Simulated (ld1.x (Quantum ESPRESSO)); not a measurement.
# Pseudopotential generation for calcium: ultrasoft, PBEsol

Do these settings give a usable potential? It is generated, then checked for transferability, scattering, ghosts and hardness.

Program: ld1.x (Quantum ESPRESSO) 7.5. Reference atom: PBEsol, scalar-relativistic, spherical and spin-unpolarised. All values are calculated.

## (1) The design

The settings as typed:

```json
{
 "element": "calcium (Ca, Z = 20)",
 "type": "ultrasoft",
 "frozen core": "[Ne]",
 "valence charge": "10",
 "reference configuration": "3s2 3p6 3d0 4s2 4p0",
 "partial waves": "3s (bound): rcut 1.55, rcutus 1.65 bohr; 4s (bound): rcut 1.55, rcutus 1.65 bohr; 3p (bound): rcut 1.75, rcutus 2.15 bohr; 4p (bound, empty): rcut 1.75, rcutus 2.15 bohr; 3d (bound, empty): rcut 1.35, rcutus 1.65 bohr; 3d channel at 0.5 Ry: rcut 1.35, rcutus 1.65 bohr",
 "local potential": "all-electron potential smoothed inside 1.90 bohr (lloc = -1)",
 "core correction": "a·sin(br)/r model core, default radius (core density twice the valence density)",
 "augmentation charge": "PSQ, inside the norm-conserving radii"
}
```

The outer shells as boxes (Hund's rule for the drawing; the calculation is spin-unpolarised):

```
[Ne] core
3s [↑↓]
3p [↑↓][↑↓][↑↓]
3d [  ][  ][  ][  ][  ]
4s [↑↓]
4p [  ][  ][  ]
```

An earlier all-electron run gives the scale for the radii.

All-electron outer shells of the reference configuration (PBEsol, scalar-relativistic, ld1.x):

```json
{"shell": "2s", "level (eV)": "-413.76", "outermost node (bohr)": "0.10", "outermost maximum (bohr)": "0.30"}
{"shell": "2p", "level (eV)": "-334.47", "outermost node (bohr)": "–", "outermost maximum (bohr)": "0.25"}
{"shell": "3s", "level (eV)": "-46.96", "outermost node (bohr)": "0.45", "outermost maximum (bohr)": "0.99"}
{"shell": "3p", "level (eV)": "-27.95", "outermost node (bohr)": "0.42", "outermost maximum (bohr)": "1.04"}
{"shell": "4s", "level (eV)": "-3.76", "outermost node (bohr)": "1.43", "outermost maximum (bohr)": "3.38"}
{"shell": "3d", "level (eV)": "-1.96", "outermost node (bohr)": "–", "outermost maximum (bohr)": "1.27"}
{"shell": "4p", "level (eV)": "-1.39", "outermost node (bohr)": "1.63", "outermost maximum (bohr)": "4.39"}
```

## (2) Generation

The input, Ca.in:

```
 &input
   title='Ca', zed=20., rel=1, dft='PBESOL', iswitch=3,
   config='[Ar] 3d0 4s2 4p0',
   nld=3, rlderiv=2.35, eminld=-5.0, emaxld=5.0, deld=0.02
 /
 &inputp
   pseudotype=3, tm=.true., lloc=-1, rcloc=1.90,
   nlcc=.true.,
   which_augfun='PSQ', rmatch_augfun_nc=.true.,
   file_pseudopw='Ca.UPF', file_wfcaegen='ae.wfc', file_wfcncgen='nc.wfc', file_beta='beta', file_chi='chi', file_wfcusgen='us.wfc'
 /
6
3S  1  0   2.00   0.00  1.55  1.65  0.0
4S  2  0   2.00   0.00  1.55  1.65  0.0
3P  2  1   6.00   0.00  1.75  2.15  0.0
4P  3  1   0.00   0.00  1.75  2.15  0.0
3D  3  2   0.00   0.00  1.35  1.65  0.0
3D  3  2   0.00   0.50  1.35  1.65  0.0
 &test
   configts(1)='3s2 3p6 3d0 4s2 4p0'
 /
```

On the command line:

```
ld1.x < Ca.in > Ca.out
```

Output in Ca.out (without the banner and most projector matrices):

```text
     Program LD1 v.7.5
     --------------------------- All-electron run ----------------------------

     Ca
     scalar relativistic calculation

     atomic number is 20.00
     dft =PBESOL   lsd =0 sic =0 latt =0  beta=0.20 tr2=1.0E-14
     Exchange-correlation= PBESOL
                           (   1   4  10   8   0   0   0)
     mesh =1169 r(mesh) =  99.90979 a.u. xmin = -7.00 dx = 0.01250
     1 Ry =  13.60569312 eV, c = 137.03599908

     n l     nl                  e(Ry)          e(Ha)          e(eV)
     1 0     1S 1( 2.00)      -289.8824      -144.9412     -3944.0511
     2 0     2S 1( 2.00)       -30.4110       -15.2055      -413.7628
     2 1     2P 1( 6.00)       -24.5832       -12.2916      -334.4710
     3 0     3S 1( 2.00)        -3.4513        -1.7257       -46.9580
     3 1     3P 1( 6.00)        -2.0543        -1.0271       -27.9495
     3 2     3D 1( 0.00)        -0.1438        -0.0719        -1.9562
     4 0     4S 1( 2.00)        -0.2767        -0.1383        -3.7646
     4 1     4P 1( 0.00)        -0.1019        -0.0509        -1.3863

     final scf error:  3.7E-15 reached in  23 iterations

     Etot =   -1358.937655 Ry,    -679.468828 Ha,  -18489.288711 eV

     Ekin =    1367.967178 Ry,     683.983589 Ha,   18612.141628 eV
     Encl =   -3229.319737 Ry,   -1614.659869 Ha,  -43937.133341 eV
     Eh   =     572.616251 Ry,     286.308126 Ha,    7790.840989 eV
     Exc  =     -70.201347 Ry,     -35.100674 Ha,    -955.137987 eV

     normalization and overlap integrals

     s(1S/1S) =  1.000000  <r> =   0.0769  <r2> =    0.0080  r(max) =   0.0506
     s(2S/2S) =  1.000000  <r> =   0.3647  <r2> =    0.1576  r(max) =   0.2987
     s(2P/2P) =  1.000000  <r> =   0.3280  <r2> =    0.1332  r(max) =   0.2477
     s(3S/3S) =  1.000000  <r> =   1.1570  <r2> =    1.5459  r(max) =   0.9918
     s(3P/3P) =  1.000000  <r> =   1.2720  <r2> =    1.9110  r(max) =   1.0427
     s(3D/3D) =  1.000000  <r> =   2.3651  <r2> =    7.8784  r(max) =   1.2735
     s(4S/4S) =  1.000000  <r> =   4.0111  <r2> =   18.4472  r(max) =   3.3763
     s(4P/4P) =  1.000000  <r> =   5.3606  <r2> =   33.4681  r(max) =   4.3897

     ------------------------ End of All-electron run ------------------------

     --------------------- Generating US pseudopotential ---------------------

      Generating local potential from pseudized AE potential:
      Matching radius rcloc =   1.9000

      Local pseudo, rcloc= 1.924 Estimated cut-off energy=     6.69 Ry

      Computing core charge for nlcc:

       r > 0.61 : true rho core
       r < 0.61 : rho core = a sin(br)/r    a=  14.89  b=   4.40

      Integrated core pseudo-charge :   2.68
      Wfc-us  3S rcutus= 1.656  Estimated cut-off energy=    19.01 Ry
      Wfc-us  4S rcutus= 1.656  Estimated cut-off energy=    36.50 Ry
      Wfc-us  3P rcutus= 2.126  Estimated cut-off energy=    18.66 Ry
      Wfc-us  4P rcutus= 2.126  Estimated cut-off energy=    35.02 Ry
      Wfc-us  3D rcutus= 1.656  Estimated cut-off energy=    40.95 Ry
      Wfc-us  3D rcutus= 1.656  Estimated cut-off energy=    43.38 Ry

     Q pseudized with Bessel functions
     Expected ecutrho=     244.1834 due to l1=  2   l2=  2

     ------------------- End of pseudopotential generation -------------------

     [... the all-electron block is printed once more ...]


     Computing logarithmic derivative in   2.36443
     Computing logarithmic derivative in   2.36443
     Computing the partial wave expansion
     R is outside the sphere for l=    0 j= 0.00
     R is outside the sphere for l=    0 j= 0.00
     R is outside the sphere for l=    1 j= 0.00
     R is outside the sphere for l=    1 j= 0.00
     R is outside the sphere for l=    2 j= 0.00
     R is outside the sphere for l=    2 j= 0.00

     ---------------------- Testing the pseudopotential ----------------------

     Ca
     scalar relativistic calculation

     atomic number is 20.00   valence charge is 10.00
     dft =PBESOL   lsd =0 sic =0 latt =0  beta=0.20 tr2=1.0E-14
     mesh =1169 r(mesh) =  99.90979 xmin = -7.00 dx = 0.01250

     n l     nl             e AE (Ry)        e PS (Ry)    De AE-PS (Ry)
     1 0     3S   1( 2.00)       -3.45135       -3.45131       -0.00004
     2 1     3P   1( 6.00)       -2.05425       -2.05422       -0.00003
     3 2     3D   1( 0.00)       -0.14378       -0.14376       -0.00002
     2 0     4S   1( 2.00)       -0.27669       -0.27669       -0.00001
     3 1     4P   1( 0.00)       -0.10189       -0.10189       -0.00000

     eps = 7.6E-15  iter =  6

     Etot =   -1358.937655 Ry,    -679.468828 Ha,  -18489.288711 eV
     Etotps =   -79.615264 Ry,     -39.807632 Ha,   -1083.220856 eV

     Ekin =      18.994488 Ry,       9.497244 Ha,     258.433181 eV
     Encl =    -140.763928 Ry,     -70.381964 Ha,   -1915.190807 eV
     Ehrt =      56.897304 Ry,      28.448652 Ha,     774.127260 eV
     Ecxc =     -16.516753 Ry,      -8.258377 Ha,    -224.721875 eV
     (Ecc =      -5.564484 Ry,      -2.782242 Ha,     -75.708665 eV)
     Epseu=       1.773624 Ry,       0.886812 Ha,      24.131386 eV

     ---------------------- End of pseudopotential test ----------------------
```

Wall time 2.3 s (1 thread of Neoverse-N1, shared host). This counts the later configuration tests of the new file too.

All-electron and pseudo partial waves u(r) = r·R(r), from the program's wave files:

| r (bohr) | 3d AE | 3d PS | 3s AE | 3s PS |
| --- | --- | --- | --- | --- |
| 0.108 | 0.0198 | 0.0018 | -0.0440 | 0.2465 |
| 0.215 | 0.0902 | 0.0139 | -0.5089 | 0.4784 |
| 0.322 | 0.1873 | 0.0439 | -0.4329 | 0.6871 |
| 0.430 | 0.2886 | 0.0964 | -0.0785 | 0.8646 |
| 0.538 | 0.3800 | 0.1698 | 0.3168 | 1.0023 |
| 0.645 | 0.4561 | 0.2573 | 0.6389 | 1.0956 |
| 0.752 | 0.5167 | 0.3506 | 0.8608 | 1.1458 |
| 0.860 | 0.5623 | 0.4404 | 0.9865 | 1.1552 |
| 0.968 | 0.5937 | 0.5165 | 1.0324 | 1.1287 |
| 1.075 | 0.6131 | 0.5724 | 1.0204 | 1.0738 |
| 1.182 | 0.6232 | 0.6070 | 0.9705 | 0.9986 |
| 1.290 | 0.6257 | 0.6224 | 0.8970 | 0.9102 |
| 1.398 | 0.6225 | 0.6232 | 0.8117 | 0.8166 |
| 1.505 | 0.6150 | 0.6155 | 0.7236 | 0.7247 |
| 1.612 | 0.6043 | 0.6043 | 0.6371 | 0.6372 |
| 1.720 | 0.5912 | 0.5912 | 0.5547 | 0.5547 |
| 1.828 | 0.5765 | 0.5765 | 0.4789 | 0.4789 |
| 1.935 | 0.5609 | 0.5609 | 0.4114 | 0.4114 |
| 2.042 | 0.5449 | 0.5449 | 0.3515 | 0.3515 |
| 2.150 | 0.5285 | 0.5285 | 0.2984 | 0.2984 |
| 2.258 | 0.5122 | 0.5122 | 0.2525 | 0.2525 |
| 2.365 | 0.4963 | 0.4963 | 0.2133 | 0.2133 |
| 2.472 | 0.4808 | 0.4808 | 0.1797 | 0.1797 |
| 2.580 | 0.4658 | 0.4658 | 0.1508 | 0.1508 |
| 2.688 | 0.4512 | 0.4512 | 0.1264 | 0.1264 |
| 2.795 | 0.4374 | 0.4374 | 0.1059 | 0.1059 |

## (3) Configuration tests

The input, Ca.test.in:

```
 &input
   title='Ca', zed=20., rel=1, dft='PBESOL', iswitch=2,
   config='[Ar] 3d0 4s2 4p0'
 /
 &test
   file_pseudo='Ca.UPF', nconf=8,
   configts(1)='3s2 3p6 3d0 4s2 4p0',
   configts(2)='3s2 3p6 3d0 4s1 4p0',
   configts(3)='3s2 3p6 3d0 4s0 4p0',
   configts(4)='3s2 3p6 3d0 4s1.5 4p0',
   configts(5)='3s2 3p6 3d0 4s0 4p1',
   configts(6)='3s2 3p6 3d0 4s0 4p2',
   configts(7)='3s2 3p6 3d0 4s1 4p1',
   configts(8)='3s1 3p6 3d0 4s2 4p0'
 /
```

On the command line:

```
ld1.x < Ca.test.in > Ca.test.out
```

Ca.test.out, the pseudopotential blocks:

```text
     ---------------------- Testing the pseudopotential ----------------------

     Ca
     scalar relativistic calculation

     atomic number is 20.00   valence charge is 10.00
     dft =PBESOL   lsd =0 sic =0 latt =0  beta=0.20 tr2=1.0E-14
     mesh =1169 r(mesh) =  99.90979 xmin = -7.00 dx = 0.01250

     n l     nl             e AE (Ry)        e PS (Ry)    De AE-PS (Ry)
     1 0     3S   1( 2.00)       -3.45135       -3.45131       -0.00004
     2 1     3P   1( 6.00)       -2.05425       -2.05422       -0.00003
     3 2     3D   1( 0.00)       -0.14378       -0.14376       -0.00002
     2 0     4S   1( 2.00)       -0.27669       -0.27669       -0.00001
     3 1     4P   1( 0.00)       -0.10189       -0.10189       -0.00000

     eps = 7.8E-15  iter =  6

     Etot =   -1358.937655 Ry,    -679.468828 Ha,  -18489.288711 eV
     Etotps =   -79.615264 Ry,     -39.807632 Ha,   -1083.220845 eV

     Ekin =      18.994488 Ry,       9.497244 Ha,     258.433180 eV
     Encl =    -140.763927 Ry,     -70.381963 Ha,   -1915.190794 eV
     Ehrt =      56.897303 Ry,      28.448652 Ha,     774.127251 eV
     Ecxc =     -16.516753 Ry,      -8.258377 Ha,    -224.721873 eV
     (Ecc =      -5.564484 Ry,      -2.782242 Ha,     -75.708665 eV)
     Epseu=       1.773625 Ry,       0.886812 Ha,      24.131391 eV

     ---------------------- End of pseudopotential test ----------------------

     ---------------------- Testing the pseudopotential ----------------------

     Ca
     [...]
     n l     nl             e AE (Ry)        e PS (Ry)    De AE-PS (Ry)
     1 0     3S   1( 2.00)       -3.95952       -3.95972        0.00020
     2 1     3P   1( 6.00)       -2.56021       -2.56028        0.00007
     3 2     3D   1( 0.00)       -0.61297       -0.61148       -0.00149
     2 0     4S   1( 1.00)       -0.65724       -0.65728        0.00004
     3 1     4P   1( 0.00)       -0.43447       -0.43429       -0.00018

     eps = 1.4E-15  iter =  7

     Etot =   -1358.474246 Ry,    -679.237123 Ha,  -18482.983708 eV
     Etotps =   -79.151831 Ry,     -39.575915 Ha,   -1076.915522 eV
     dEtot_ae =       0.463409 Ry
     dEtot_ps =       0.463433 Ry,   Delta E=      -0.000023 Ry

     [...]
     ---------------------- End of pseudopotential test ----------------------

     ---------------------- Testing the pseudopotential ----------------------

     Ca
     [...]
     n l     nl             e AE (Ry)        e PS (Ry)    De AE-PS (Ry)
     1 0     3S   1( 2.00)       -4.56368       -4.56446        0.00078
     2 1     3P   1( 6.00)       -3.15945       -3.15984        0.00039
     3 2     3D   1( 0.00)       -1.16697       -1.16279       -0.00418
     2 0     4S   1( 0.00)       -1.05424       -1.05439        0.00016
     3 1     4P   1( 0.00)       -0.77324       -0.77259       -0.00064

     eps = 2.1E-16  iter =  7

     Etot =   -1357.615669 Ry,    -678.807835 Ha,  -18471.302175 eV
     Etotps =   -78.293129 Ry,     -39.146564 Ha,   -1065.232284 eV
     dEtot_ae =       1.321986 Ry
     dEtot_ps =       1.322135 Ry,   Delta E=      -0.000149 Ry

     [...]
     ---------------------- End of pseudopotential test ----------------------

     ---------------------- Testing the pseudopotential ----------------------

     Ca
     [...]
     n l     nl             e AE (Ry)        e PS (Ry)    De AE-PS (Ry)
     1 0     3S   1( 2.00)       -3.69199       -3.69203        0.00005
     2 1     3P   1( 6.00)       -2.29402       -2.29402        0.00000
     3 2     3D   1( 0.00)       -0.36617       -0.36559       -0.00058
     2 0     4S   1( 1.50)       -0.46164       -0.46165        0.00001
     3 1     4P   1( 0.00)       -0.26212       -0.26206       -0.00006

     eps = 1.9E-15  iter =  7

     Etot =   -1358.753655 Ry,    -679.376828 Ha,  -18486.785263 eV
     Etotps =   -79.431259 Ry,     -39.715630 Ha,   -1080.717337 eV
     dEtot_ae =       0.184000 Ry
     dEtot_ps =       0.184004 Ry,   Delta E=      -0.000004 Ry

     [...]
     ---------------------- End of pseudopotential test ----------------------

     ---------------------- Testing the pseudopotential ----------------------

     Ca
     [...]
     n l     nl             e AE (Ry)        e PS (Ry)    De AE-PS (Ry)
     1 0     3S   1( 2.00)       -4.05265       -4.05994        0.00729  !
     2 1     3P   1( 6.00)       -2.65130       -2.65698        0.00568  !
     3 2     3D   1( 0.00)       -0.68737       -0.68100       -0.00637  !
     2 0     4S   1( 0.00)       -0.69930       -0.70040        0.00110
     3 1     4P   1( 1.00)       -0.47752       -0.47684       -0.00068

     eps = 3.2E-15  iter = 10

     Etot =   -1358.252088 Ry,    -679.126044 Ha,  -18479.961093 eV
     Etotps =   -78.928694 Ry,     -39.464347 Ha,   -1073.879592 eV
     dEtot_ae =       0.685567 Ry
     dEtot_ps =       0.686569 Ry,   Delta E=      -0.001002 Ry

     [...]
     ---------------------- End of pseudopotential test ----------------------

     ---------------------- Testing the pseudopotential ----------------------

     Ca
     [...]
     n l     nl             e AE (Ry)        e PS (Ry)    De AE-PS (Ry)
     1 0     3S   1( 2.00)       -3.64580       -3.65578        0.00999  !
     2 1     3P   1( 6.00)       -2.24549       -2.25351        0.00803  !
     3 2     3D   1( 0.00)       -0.29690       -0.29097       -0.00594  !
     2 0     4S   1( 0.00)       -0.36297       -0.36451        0.00154
     3 1     4P   1( 2.00)       -0.17434       -0.17424       -0.00010

     eps = 8.1E-15  iter =  9

     Etot =   -1358.574168 Ry,    -679.287084 Ha,  -18484.343218 eV
     Etotps =   -79.250419 Ry,     -39.625210 Ha,   -1078.256882 eV
     dEtot_ae =       0.363487 Ry
     dEtot_ps =       0.364845 Ry,   Delta E=      -0.001357 Ry

     [...]
     ---------------------- End of pseudopotential test ----------------------

     ---------------------- Testing the pseudopotential ----------------------

     Ca
     [...]
     n l     nl             e AE (Ry)        e PS (Ry)    De AE-PS (Ry)
     1 0     3S   1( 2.00)       -3.55221       -3.55586        0.00364
     2 1     3P   1( 6.00)       -2.15359       -2.15638        0.00278
     3 2     3D   1( 0.00)       -0.22317       -0.21935       -0.00382
     2 0     4S   1( 1.00)       -0.32385       -0.32427        0.00042
     3 1     4P   1( 1.00)       -0.14207       -0.14188       -0.00019

     eps = 6.2E-15  iter =  8

     Etot =   -1358.759338 Ry,    -679.379669 Ha,  -18486.862580 eV
     Etotps =   -79.436673 Ry,     -39.718336 Ha,   -1080.790990 eV
     dEtot_ae =       0.178317 Ry
     dEtot_ps =       0.178591 Ry,   Delta E=      -0.000274 Ry

     [...]
     ---------------------- End of pseudopotential test ----------------------

     ---------------------- Testing the pseudopotential ----------------------

     Ca
     [...]
     n l     nl             e AE (Ry)        e PS (Ry)    De AE-PS (Ry)
     1 0     3S   1( 1.00)       -4.52419       -4.52873        0.00454
     2 1     3P   1( 6.00)       -3.09079       -3.09257        0.00178
     3 2     3D   1( 0.00)       -1.02588       -1.01433       -0.01155  !
     2 0     4S   1( 2.00)       -0.80312       -0.80398        0.00086
     3 1     4P   1( 0.00)       -0.53576       -0.52663       -0.00913  !

     eps = 3.2E-15  iter = 10

     Etot =   -1354.962382 Ry,    -677.481191 Ha,  -18435.202365 eV
     Etotps =   -75.638527 Ry,     -37.819264 Ha,   -1029.114592 eV
     dEtot_ae =       3.975273 Ry
     dEtot_ps =       3.976736 Ry,   Delta E=      -0.001463 Ry

     [...]
     ---------------------- End of pseudopotential test ----------------------
```

Energies count from the reference configuration 3s2 3p6 3d0 4s2 4p0; the error is all-electron less pseudo.

```tsv
valence configuration	charge	ΔE all-electron (eV)	error AE − PS (meV)
3s2 3p6 3d0 4s1 4p0	+1	6.305	-0.3
3s2 3p6 3d0 4s0 4p0	+2	17.987	-2.0
3s2 3p6 3d0 4s1.5 4p0	+0.5	2.503	-0.1
3s2 3p6 3d0 4s0 4p1	+1	9.328	-14
3s2 3p6 3d0 4s0 4p2	0	4.945	-18
3s2 3p6 3d0 4s1 4p1	0	2.426	-3.7
3s1 3p6 3d0 4s2 4p0	+1	54.086	-20
```

## (4) Scattering by logarithmic derivatives

Taken from the files of the generation run. The phase is arctan(r·u′/u) with u = r·R, unwrapped, with energies in Ry. A pole is an energy at which the radial function vanishes at the test radius. The pseudo phase is shifted by a multiple of π to meet the all-electron one at the reference energy. Levels narrower than the energy grid can be missing from the poles. Left out: s, where the overlap operator is not positive , so their phases aren't trusted. The last column is the largest difference on the grid between −1 and +1 Ry.

| channel | radius (bohr) | reference (Ry) | poles AE | poles PS | window around the reference with phases within 0.05 rad (Ry) | largest difference near zero (rad) |
| --- | --- | --- | --- | --- | --- | --- |
| p | 2.36 | -0.10 | -1.78 | -1.78, 3.14 | below 1.0 | 0.041 |
| d | 2.36 | -0.14 | 0.55 | 0.55 | the whole range | 0.000 |

Phases (rad) along the scan:

| E (Ry) | p AE | p PS | d AE | d PS |
| --- | --- | --- | --- | --- |
| -5.00 | 1.357 | 1.353 | 1.381 | 1.381 |
| -4.48 | 1.338 | 1.335 | 1.370 | 1.370 |
| -3.96 | 1.312 | 1.308 | 1.356 | 1.356 |
| -3.44 | 1.271 | 1.267 | 1.340 | 1.340 |
| -2.92 | 1.182 | 1.177 | 1.318 | 1.318 |
| -2.40 | 0.705 | 0.696 | 1.289 | 1.289 |
| -1.88 | -1.498 | -1.498 | 1.246 | 1.246 |
| -1.36 | -1.714 | -1.716 | 1.171 | 1.171 |
| -0.84 | -1.803 | -1.804 | 0.997 | 0.997 |
| -0.32 | -1.881 | -1.881 | 0.136 | 0.136 |
| 0.20 | -1.983 | -1.984 | -1.346 | -1.346 |
| 0.72 | -2.155 | -2.168 | -1.634 | -1.634 |
| 1.24 | -2.526 | -2.646 | -1.772 | -1.771 |
| 1.76 | -3.329 | -3.764 | -1.906 | -1.905 |
| 2.28 | -4.039 | -4.386 | -2.122 | -2.119 |
| 2.80 | -4.344 | -4.619 | -2.653 | -2.633 |
| 3.32 | -4.489 | -4.756 | -3.697 | -3.656 |
| 3.84 | -4.573 | -4.875 | -4.245 | -4.220 |
| 4.36 | -4.629 | -5.023 | -4.452 | -4.435 |
| 4.88 | -4.671 | -5.276 | -4.557 | -4.542 |

## (5) Plane-wave convergence, by spherical Bessel functions

This step uses the generator's waves and projectors in a separate script. Basis: spherical Bessel functions vanishing at 20 bohr, q² up to the cutoff; potential fixed at the reference.

No cutoffs are read. The overlap operator is not positive in s (lowest eigenvalue -1.939), so the test is not defined there. The ghost test is not conclusive.

## (6) Results

| quantity | value |
| --- | --- |
| cutoffs | not determined |
| bound ghosts | not determined |
| largest test error (AE − PS) | -20 meV, for 3s1 3p6 3d0 4s2 4p0 |
| largest phase difference near zero energy, channels read | 0.041 rad |
| lowest eigenvalue of the overlap (Bessel basis) | -1.939 (s) |
| density cutoff estimated by the generator | 244 Ry |

The overlap operator is not positive definite in s, so a plane-wave run would break down once the basis is large enough. The worst unpolarised test, 3s1 3p6 3d0 4s2 4p0, is off by 20 meV on 54.1 eV; by total energies transferability rates as good. No cutoffs are read. Ghosts could not be judged. Of the channels read, p scatters worst near zero energy, by up to 0.04 rad. These are tests on the free atom; a crystal test is still owed.
